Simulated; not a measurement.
# FH7OSi3: molecular dynamics

Aim: follow the molecule's vibrations and see whether its bonds hold. The start is relaxed first. Runs: 40 steps of 4 fs under a Nosé-Hoover thermostat at 3000 K; 250 steps of 0.5 fs at constant energy, with velocities drawn for 300 K. SMILES of the start: F[Si@H]([SiH3])O[SiH3].

Method: RKS PBE0/STO-3G.

## 1. The starting structure

Bond lengths: Si1–Si2 2.220 Å, Si2–H3 1.460 Å, Si2–H4 1.460 Å, Si2–H5 1.460 Å, Si1–H6 1.460 Å, Si1–O7 1.679 Å, O7–Si8 1.680 Å, Si8–H9 1.460 Å, Si8–H10 1.460 Å, Si8–H11 1.460 Å, Si1–F12 1.589 Å. Angles (14 of 19 angles, heavy atoms first): Si2–Si1–O7 109.5°, Si2–Si1–F12 109.5°, O7–Si1–F12 109.5°, Si1–O7–Si8 125.0°, Si1–Si2–H3 109.5°, Si1–Si2–H4 109.5°, Si1–Si2–H5 109.5°, Si2–Si1–H6 109.5°, H6–Si1–O7 109.5°, H6–Si1–F12 109.5°, O7–Si8–H9 109.5°, O7–Si8–H10 109.5°, O7–Si8–H11 109.5°, H3–Si2–H4 109.4°.

Structure file:

```xyz
12

Si    0.0000    0.0000    0.0000
Si    0.0000    0.0000    2.2200
H    -1.3148   -0.4067    2.7074
H     1.0096   -0.9353    2.7074
H     0.3052    1.3420    2.7074
H     1.3768    0.0000   -0.4862
O    -0.7913    1.3709   -0.5594
Si   -2.4002    1.4263   -1.0396
H    -3.2124    0.6421   -0.1138
H    -2.8620    2.8114   -1.0378
H    -2.5267    0.8736   -2.3850
F    -0.7489   -1.2974   -0.5295
```

## 2. Preparing the start

Contents of input.yaml:

```yaml
crystal:
  periodic: [false, false, false]
  atoms:
    - { symbol: Si, position_ang: [0.0, 0.0, 0.0] }
    - { symbol: Si, position_ang: [0.0, 0.0, 2.22] }
    - { symbol: H, position_ang: [-1.3148, -0.4067, 2.7074] }
    - { symbol: H, position_ang: [1.0096, -0.9353, 2.7074] }
    - { symbol: H, position_ang: [0.3052, 1.342, 2.7074] }
    - { symbol: H, position_ang: [1.3768, 0.0, -0.4862] }
    - { symbol: O, position_ang: [-0.7913, 1.3709, -0.5594] }
    - { symbol: Si, position_ang: [-2.4002, 1.4263, -1.0396] }
    - { symbol: H, position_ang: [-3.2124, 0.6421, -0.1138] }
    - { symbol: H, position_ang: [-2.862, 2.8114, -1.0378] }
    - { symbol: H, position_ang: [-2.5267, 0.8736, -2.385] }
    - { symbol: F, position_ang: [-0.7489, -1.2974, -0.5295] }
basis:
  gaussian: { orbitals: STO-3G }
hamiltonian:
  xc: pbe0
relax:
  f_tol: 0.02
  max_steps: 40
```

Run with:

```
$ dft run input.yaml --threads 1 --pin off --max-ram 2048MiB --backend cpu --events-out ev --progress --plain --runs-dir out
```

What it wrote, shortened:

```text
Warning: RAYON_NUM_THREADS=1 ignored (pool sized by the plan → 1); use --threads N
[...]
Functional definition: PBE0
[...]
589 factors; integrals over basis functions are off by at most 9.3e-6 eV
[...]
mean field -28156.45181690 eV, -1034.7305191427 hartree, gradient 1.3e-5 eV, S^2 0.000000; 0 other end points of the search recorded, 0 dependent functions left out
[...]
reference -28156.45183471 eV, -1034.7305197970 hartree; 33, 33 occupied and 11, 11 virtual orbitals, 589 factors
relax step   1: F+E_penalty+E_count = -28156.45181690 eV  Δ(F+E_penalty+E_count) = +0.000e0 eV  max|allowed force component| = 1.776e0 eV/Å  Δτ_max = 0.0000 Å  (21 SCF iters, accepted)
[...]
relax step   5: F+E_penalty+E_count = -28156.64628746 eV  Δ(F+E_penalty+E_count) = -8.051e-3 eV  max|allowed force component| = 1.354e-1 eV/Å  Δτ_max = 0.0943 Å  (25 SCF iters, accepted)
[...]
relax step   9: F+E_penalty+E_count = -28156.65712581 eV  Δ(F+E_penalty+E_count) = -1.799e-3 eV  max|allowed force component| = 6.091e-2 eV/Å  Δτ_max = 0.0337 Å  (22 SCF iters, accepted)
[...]
relax step  13: F+E_penalty+E_count = -28156.66008575 eV  Δ(F+E_penalty+E_count) = -1.179e-3 eV  max|allowed force component| = 9.521e-3 eV/Å  Δτ_max = 0.0413 Å  (22 SCF iters, accepted)
[...]
relax step  15: F+E_penalty+E_count = -28156.66169373 eV  Δ(F+E_penalty+E_count) = -3.970e-4 eV  max|allowed force component| = 6.057e-2 eV/Å  Δτ_max = 0.0256 Å  (22 SCF iters, accepted)
[...]
relax step  16: F+E_penalty+E_count = -28156.66249495 eV  Δ(F+E_penalty+E_count) = -8.012e-4 eV  max|allowed force component| = 5.514e-2 eV/Å  Δτ_max = 0.0892 Å  (21 SCF iters, accepted)
[...]
590 factors; integrals over basis functions are off by at most 1.3e-5 eV
```

## 3. The log goes on: start relaxed

Output, continued:

```text
mean field -28156.66286580 eV, -1034.7382750465 hartree, gradient 6.9e-5 eV, S^2 0.000000; 0 other end points of the search recorded, 0 dependent functions left out
the calculation of the forces begins
reference -28156.66288343 eV, -1034.7382756946 hartree; 33, 33 occupied and 11, 11 virtual orbitals, 590 factors
relax step  17: F+E_penalty+E_count = -28156.66286580 eV  Δ(F+E_penalty+E_count) = -3.708e-4 eV  max|allowed force component| = 5.183e-2 eV/Å  Δτ_max = 0.0562 Å  (22 SCF iters, accepted)
these checks for a lower state are left out or cut short: starts, cluster_reference, orbital_swaps, neighbouring_geometries, increment
590 factors; integrals over basis functions are off by at most 1.3e-5 eV
mean field -28156.66315455 eV, -1034.7382856581 hartree, gradient 1.1e-5 eV, S^2 0.000000; 0 other end points of the search recorded, 0 dependent functions left out
the calculation of the forces begins
reference -28156.66317219 eV, -1034.7382863061 hartree; 33, 33 occupied and 11, 11 virtual orbitals, 590 factors
relax step  18: F+E_penalty+E_count = -28156.66315455 eV  Δ(F+E_penalty+E_count) = -2.888e-4 eV  max|allowed force component| = 4.714e-2 eV/Å  Δτ_max = 0.0199 Å  (19 SCF iters, accepted)
these checks for a lower state are left out or cut short: starts, cluster_reference, orbital_swaps, neighbouring_geometries, increment
590 factors; integrals over basis functions are off by at most 1.3e-5 eV
mean field -28156.66354637 eV, -1034.7383000570 hartree, gradient 7.1e-5 eV, S^2 0.000000; 0 other end points of the search recorded, 0 dependent functions left out
the calculation of the forces begins
reference -28156.66356402 eV, -1034.7383007058 hartree; 33, 33 occupied and 11, 11 virtual orbitals, 590 factors
relax step  19: F+E_penalty+E_count = -28156.66354637 eV  Δ(F+E_penalty+E_count) = -3.918e-4 eV  max|allowed force component| = 2.449e-2 eV/Å  Δτ_max = 0.0382 Å  (22 SCF iters, accepted)
these checks for a lower state are left out or cut short: starts, cluster_reference, orbital_swaps, neighbouring_geometries, increment
590 factors; integrals over basis functions are off by at most 1.3e-5 eV
mean field -28156.66378701 eV, -1034.7383089003 hartree, gradient 6.7e-5 eV, S^2 0.000000; 0 other end points of the search recorded, 0 dependent functions left out
the calculation of the forces begins
reference -28156.66380470 eV, -1034.7383095507 hartree; 33, 33 occupied and 11, 11 virtual orbitals, 590 factors
relax step  20: F+E_penalty+E_count = -28156.66378701 eV  Δ(F+E_penalty+E_count) = -2.406e-4 eV  max|allowed force component| = 3.608e-2 eV/Å  Δτ_max = 0.0600 Å  (21 SCF iters, accepted)
these checks for a lower state are left out or cut short: starts, cluster_reference, orbital_swaps, neighbouring_geometries, increment
590 factors; integrals over basis functions are off by at most 1.3e-5 eV
mean field evaluation 128: about -28156.6640 eV, gradient 6.8e-5 eV
mean field -28156.66397331 eV, -1034.7383157468 hartree, gradient 6.8e-5 eV, S^2 0.000000; 0 other end points of the search recorded, 0 dependent functions left out
the calculation of the forces begins
reference -28156.66399105 eV, -1034.7383163988 hartree; 33, 33 occupied and 11, 11 virtual orbitals, 590 factors
relax step  21: F+E_penalty+E_count = -28156.66397331 eV  Δ(F+E_penalty+E_count) = -1.863e-4 eV  max|allowed force component| = 5.223e-2 eV/Å  Δτ_max = 0.0512 Å  (21 SCF iters, accepted)
these checks for a lower state are left out or cut short: starts, cluster_reference, orbital_swaps, neighbouring_geometries, increment
590 factors; integrals over basis functions are off by at most 1.3e-5 eV
mean field -28156.66417535 eV, -1034.7383231716 hartree, gradient 2.1e-5 eV, S^2 0.000000; 0 other end points of the search recorded, 0 dependent functions left out
the calculation of the forces begins
reference -28156.66419310 eV, -1034.7383238241 hartree; 33, 33 occupied and 11, 11 virtual orbitals, 590 factors
relax step  22: F+E_penalty+E_count = -28156.66417535 eV  Δ(F+E_penalty+E_count) = -2.020e-4 eV  max|allowed force component| = 3.368e-2 eV/Å  Δτ_max = 0.0072 Å  (19 SCF iters, accepted)
these checks for a lower state are left out or cut short: starts, cluster_reference, orbital_swaps, neighbouring_geometries, increment
590 factors; integrals over basis functions are off by at most 1.3e-5 eV
mean field -28156.66458731 eV, -1034.7383383110 hartree, gradient 6.6e-5 eV, S^2 0.000000; 0 other end points of the search recorded, 0 dependent functions left out
the calculation of the forces begins
reference -28156.66460513 eV, -1034.7383389659 hartree; 33, 33 occupied and 11, 11 virtual orbitals, 590 factors
relax step  23: F+E_penalty+E_count = -28156.66458731 eV  Δ(F+E_penalty+E_count) = -4.120e-4 eV  max|allowed force component| = 1.928e-2 eV/Å  Δτ_max = 0.0497 Å  (21 SCF iters, accepted)
these checks for a lower state are left out or cut short: starts, cluster_reference, orbital_swaps, neighbouring_geometries, increment
590 factors; integrals over basis functions are off by at most 1.4e-5 eV
mean field -28156.66463600 eV, -1034.7383401001 hartree, gradient 6.4e-5 eV, S^2 0.000000; 0 other end points of the search recorded, 0 dependent functions left out
the calculation of the forces begins
reference -28156.66465384 eV, -1034.7383407557 hartree; 33, 33 occupied and 11, 11 virtual orbitals, 590 factors
relax step  24: F+E_penalty+E_count = -28156.66463600 eV  Δ(F+E_penalty+E_count) = -4.869e-5 eV  max|allowed force component| = 6.086e-2 eV/Å  Δτ_max = 0.0808 Å  (21 SCF iters, accepted)
these checks for a lower state are left out or cut short: starts, cluster_reference, orbital_swaps, neighbouring_geometries, increment
590 factors; integrals over basis functions are off by at most 1.4e-5 eV
mean field -28156.66490923 eV, -1034.7383501413 hartree, gradient 1.6e-5 eV, S^2 0.000000; 0 other end points of the search recorded, 0 dependent functions left out
the calculation of the forces begins
reference -28156.66492708 eV, -1034.7383507973 hartree; 33, 33 occupied and 11, 11 virtual orbitals, 590 factors
relax step  25: F+E_penalty+E_count = -28156.66490923 eV  Δ(F+E_penalty+E_count) = -2.732e-4 eV  max|allowed force component| = 3.331e-2 eV/Å  Δτ_max = 0.0128 Å  (19 SCF iters, accepted)
these checks for a lower state are left out or cut short: starts, cluster_reference, orbital_swaps, neighbouring_geometries, increment
590 factors; integrals over basis functions are off by at most 1.4e-5 eV
mean field -28156.66501465 eV, -1034.7383540152 hartree, gradient 1.8e-5 eV, S^2 0.000000; 0 other end points of the search recorded, 0 dependent functions left out
the calculation of the forces begins
reference -28156.66503250 eV, -1034.7383546712 hartree; 33, 33 occupied and 11, 11 virtual orbitals, 590 factors
relax step  26: F+E_penalty+E_count = -28156.66501465 eV  Δ(F+E_penalty+E_count) = -1.054e-4 eV  max|allowed force component| = 2.259e-2 eV/Å  Δτ_max = 0.0098 Å  (19 SCF iters, accepted)
these checks for a lower state are left out or cut short: starts, cluster_reference, orbital_swaps, neighbouring_geometries, increment
590 factors; integrals over basis functions are off by at most 1.4e-5 eV
mean field evaluation 160: about -28156.6652 eV, gradient 2.2e-5 eV
mean field -28156.66519483 eV, -1034.7383606367 hartree, gradient 6.7e-5 eV, S^2 0.000000; 0 other end points of the search recorded, 0 dependent functions left out
the calculation of the forces begins
reference -28156.66521264 eV, -1034.7383612914 hartree; 33, 33 occupied and 11, 11 virtual orbitals, 590 factors
relax step  27: F+E_penalty+E_count = -28156.66519483 eV  Δ(F+E_penalty+E_count) = -1.802e-4 eV  max|allowed force component| = 1.460e-2 eV/Å  Δτ_max = 0.0526 Å  (21 SCF iters, accepted)
these checks for a lower state are left out or cut short: starts, cluster_reference, orbital_swaps, neighbouring_geometries, increment
590 factors; integrals over basis functions are off by at most 1.4e-5 eV
mean field -28156.66522434 eV, -1034.7383617214 hartree, gradient 6.7e-5 eV, S^2 0.000000; 0 other end points of the search recorded, 0 dependent functions left out
the calculation of the forces begins
reference -28156.66524207 eV, -1034.7383623731 hartree; 33, 33 occupied and 11, 11 virtual orbitals, 590 factors
relax step  28: F+E_penalty+E_count = -28156.66522434 eV  Δ(F+E_penalty+E_count) = -2.952e-5 eV  max|allowed force component| = 3.246e-2 eV/Å  Δτ_max = 0.0708 Å  (21 SCF iters, accepted)
these checks for a lower state are left out or cut short: starts, cluster_reference, orbital_swaps, neighbouring_geometries, increment
590 factors; integrals over basis functions are off by at most 1.4e-5 eV
mean field -28156.66530305 eV, -1034.7383646139 hartree, gradient 1.2e-5 eV, S^2 0.000000; 0 other end points of the search recorded, 0 dependent functions left out
the calculation of the forces begins
reference -28156.66532081 eV, -1034.7383652665 hartree; 33, 33 occupied and 11, 11 virtual orbitals, 590 factors
relax step  29: F+E_penalty+E_count = -28156.66530305 eV  Δ(F+E_penalty+E_count) = -7.871e-5 eV  max|allowed force component| = 1.425e-2 eV/Å  Δτ_max = 0.0129 Å  (20 SCF iters, accepted)
590 factors; integrals over basis functions are off by at most 1.4e-5 eV
mean field -28156.66530305 eV, -1034.7383646139 hartree, gradient 1.2e-5 eV, S^2 0.000000; 1 other end points of the search recorded, 0 dependent functions left out
the calculation of the forces begins
reference -28156.66532081 eV, -1034.7383652665 hartree; 33, 33 occupied and 11, 11 virtual orbitals, 590 factors
Total energy: -28156.66532081 eV, -1034.7383652665 hartree
Atom 0 at     0.130592     0.078164    -0.136806 Å, force    -0.005985    -0.014254    -0.008511 eV/Å
Atom 1 at    -0.193585    -0.088779     2.105677 Å, force     0.000795     0.005742     0.007587 eV/Å
Atom 2 at    -1.486884    -0.639870     2.434094 Å, force     0.003636     0.001596    -0.002664 eV/Å
Atom 3 at     0.811566    -0.943293     2.692225 Å, force    -0.001857     0.003345    -0.003709 eV/Å
Atom 4 at    -0.092091     1.207676     2.733182 Å, force    -0.001256    -0.006387    -0.000265 eV/Å
Atom 5 at     1.537228     0.279831    -0.436599 Å, force    -0.000058    -0.000090     0.000375 eV/Å
Atom 6 at    -0.643101     1.386034    -0.883304 Å, force     0.007019    -0.001432     0.001795 eV/Å
Atom 7 at    -2.339542     1.433494    -0.856359 Å, force    -0.009691     0.000063     0.001284 eV/Å
Atom 8 at    -2.853650     1.381231     0.498681 Å, force     0.000015     0.000022    -0.003021 eV/Å
Atom 9 at    -2.727009     2.684359    -1.463808 Å, force     0.001220    -0.001711     0.000902 eV/Å
Atom 10 at    -2.938219     0.341552    -1.597419 Å, force     0.002365     0.002324     0.001015 eV/Å
Atom 11 at    -0.370005    -1.293498    -0.898663 Å, force     0.003796     0.010780     0.005213 eV/Å
Dipole moment:    -0.040365     0.002250     0.140719 e Å
```

Wall time 2 min (1 thread of Intel Xeon Platinum 8375C at 2.90GHz (Ice Lake), shared host); peak memory 0.14 GiB.

The steps of the relaxation:

```
step  energy from step 1 (eV)  largest force component (eV/Å)
   1                   0.0000                          1.7755
   2                  -0.1469                          0.7974
   3                  -0.1788                          0.2338
   4                  -0.1864                          0.1518
   5                  -0.1945                          0.1354
   6                  -0.1988                          0.0575
   7                  -0.2012                          0.2036
   8                  -0.2035                          0.1483
   9                  -0.2053                          0.0609
  10                  -0.2071                          0.0372
 11x                  -0.2065                          0.1967
 12x                  -0.1751                          0.4323
  13                  -0.2083                          0.0095
  14                  -0.2095                          0.0669
  15                  -0.2099                          0.0606
  16                  -0.2107                          0.0551
  17                  -0.2110                          0.0518
  18                  -0.2113                          0.0471
  19                  -0.2117                          0.0245
  20                  -0.2120                          0.0361
  21                  -0.2122                          0.0522
  22                  -0.2124                          0.0337
  23                  -0.2128                          0.0193
  24                  -0.2128                          0.0609
  25                  -0.2131                          0.0333
  26                  -0.2132                          0.0226
  27                  -0.2134                          0.0146
  28                  -0.2134                          0.0325
  29                  -0.2135                          0.0143
```

Step 1 is the start. 2 steps were tried and not accepted (11, 12; marked x where the table lists them).

After: Bond lengths: Si1–Si2 2.272 Å, Si2–H3 1.444 Å, Si2–H4 1.444 Å, Si2–H5 1.444 Å, Si1–H6 1.452 Å, Si1–O7 1.693 Å, O7–Si8 1.697 Å, Si8–H9 1.450 Å, Si8–H10 1.444 Å, Si8–H11 1.449 Å, Si1–F12 1.647 Å. Angles (14 of 19 angles, heavy atoms first): Si2–Si1–O7 115.3°, Si2–Si1–F12 110.6°, O7–Si1–F12 107.5°, Si1–O7–Si8 118.1°, Si1–Si2–H3 112.4°, Si1–Si2–H4 110.2°, Si1–Si2–H5 110.7°, Si2–Si1–H6 110.6°, H6–Si1–O7 104.1°, H6–Si1–F12 108.3°, O7–Si8–H9 111.6°, O7–Si8–H10 106.6°, O7–Si8–H11 112.6°, H3–Si2–H4 107.8°.

## 4. Run 1

40 steps of 4 fs under a Nosé-Hoover thermostat at 3000 K, from the relaxed start.

Contents of input.yaml:

```yaml
crystal:
  periodic: [false, false, false]
  atoms:
    - { symbol: Si, position_ang: [0.130592, 0.078164, -0.136806] }
    - { symbol: Si, position_ang: [-0.193585, -0.088779, 2.105677] }
    - { symbol: H, position_ang: [-1.486884, -0.63987, 2.434094] }
    - { symbol: H, position_ang: [0.811566, -0.943293, 2.692225] }
    - { symbol: H, position_ang: [-0.092091, 1.207676, 2.733182] }
    - { symbol: H, position_ang: [1.537228, 0.279831, -0.436599] }
    - { symbol: O, position_ang: [-0.643101, 1.386034, -0.883304] }
    - { symbol: Si, position_ang: [-2.339542, 1.433494, -0.856359] }
    - { symbol: H, position_ang: [-2.85365, 1.381231, 0.498681] }
    - { symbol: H, position_ang: [-2.727009, 2.684359, -1.463808] }
    - { symbol: H, position_ang: [-2.938219, 0.341552, -1.597419] }
    - { symbol: F, position_ang: [-0.370005, -1.293498, -0.898663] }
basis:
  gaussian: { orbitals: STO-3G }
hamiltonian:
  xc: pbe0
md:
  timestep: 4.0
  n_steps: 40
  ensemble: nvt_nose_hoover
  temperature: 3000.0
  initial_velocities: maxwell_boltzmann
  seed: 462264
  nose_hoover: { tau: 100.0, chain_length: 3 }
```

Run with:

```
$ dft run input.yaml --threads 1 --pin off --max-ram 2048MiB --backend cpu --events-out ev --progress --plain --runs-dir out
```

What it wrote, shortened:

```text
Warning: RAYON_NUM_THREADS=1 ignored (pool sized by the plan → 1); use --threads N
[...]
Functional definition: PBE0
[...]
589 factors; integrals over basis functions are off by at most 9.1e-6 eV
[...]
mean field -28156.66527862 eV, -1034.7383637159 hartree, gradient 2.0e-5 eV, S^2 0.000000; 0 other end points of the search recorded, 0 dependent functions left out
[...]
reference -28156.66529622 eV, -1034.7383643627 hartree; 33, 33 occupied and 11, 11 virtual orbitals, 589 factors
md step     0: t =     0.00 fs  T =  3000.0 K  F+E_penalty+E_count = -28156.66527862 eV  E_kin = 3.877800 eV  conserved = -28152.78747865 eV  (22 SCF iters)
[...]
md step    10: t =    40.00 fs  T = 54839.8 K  F+E_penalty+E_count = -28128.17001164 eV  E_kin = 70.885973 eV  conserved = -27829.83852626 eV  (78 SCF iters)
[...]
Atom 2 at   -34.122183   -16.327132     1.848075 Å, force     0.000895     0.000210     0.000009 eV/Å
Atom 3 at     9.446043   -10.889558     2.774253 Å, force    -0.001784     0.001607    -0.000151 eV/Å
Atom 4 at     0.898332     7.823945     1.972114 Å, force    -0.005270    -0.041170    -0.005160 eV/Å
Atom 5 at     1.380428     0.576781    -1.239676 Å, force     0.292285     0.043513     0.325932 eV/Å
Atom 6 at    -0.846203     1.454047    -0.596495 Å, force    -0.540254     0.846497    -0.020269 eV/Å
Atom 7 at    -0.513190     2.474132     0.696319 Å, force     0.149432    -0.967542     0.655333 eV/Å
Atom 8 at    -1.283143     3.688390     0.499133 Å, force    -0.085891     0.204878     0.064540 eV/Å
Atom 9 at   -26.841729    44.211508   -51.932689 Å, force     0.000012    -0.000102     0.000056 eV/Å
Atom 10 at   -31.590212   -87.460276     4.855598 Å, force     0.000014     0.000100    -0.000035 eV/Å
Atom 11 at    -0.209771    -1.162347    -0.791970 Å, force    -0.545633    -0.866308    -0.102993 eV/Å
Dipole moment:     4.172094     3.515877     2.464857 e Å
```

It took 4.3 min on 1 thread of Intel Xeon Platinum 8375C at 2.90GHz (Ice Lake), shared host; peak memory 0.14 GiB.

## 5. What the atoms did

One step in 3; energies are changes from step 0:

```csv
time (fs),T (K),potential energy change (meV/atom),conserved energy change (meV/atom)
0.0,3000,0.0,0.00
12.0,73598,2659.6,10637.61
24.0,117437,2393.5,26023.88
36.0,69132,2419.9,26979.61
48.0,36389,2494.1,27167.21
60.0,172659,4416.9,47511.25
72.0,200480,2833.6,103777.96
84.0,60695,2899.7,103778.90
96.0,24614,2835.2,103776.60
108.0,12099,2781.5,103772.18
120.0,6723,2756.2,103771.46
132.0,3762,2784.4,103773.10
144.0,2626,2753.0,103772.26
156.0,1719,2758.0,103771.03
160.0,1587,2749.6,103770.10
```

time (fs), T (K) and a bar:
```
      0.0       3000 
      8.0      39342 ##
     12.0      73598 ####
     20.0     150087 ########
     28.0      97170 #####
     36.0      69132 ####
     40.0      54840 ###
     48.0      36389 ##
     56.0      25149 #
     64.0     549532 ##############################
     68.0     319633 #################
     76.0     129892 #######
     84.0      60695 ###
     92.0      32418 ##
     96.0      24614 #
    104.0      15024 #
    112.0       9768 
    120.0       6723 
    124.0       5605 
    132.0       3762 
    140.0       2919 
    148.0       2272 
    152.0       1927 
    160.0       1587
```

Bonds that form or break, judged by distance (formed within 1.15 times the sum of covalent radii and held on average over 12 fs, broken when stretched by half; pairs already stretched at the start don't count as bonds):

```
time (fs)     bond   event
      8.0   Si2–H3  breaks
      8.0   Si2–H5  breaks
     12.0   Si2–H4  breaks
     16.0  Si8–H10  breaks
     44.0  Si2–Si8   forms
     64.0  Si8–H11  breaks
```

Reading of run 1. The run blows up, reaching 549532 K, so it describes no real motion.

(Part 1 of 2 ends here.)
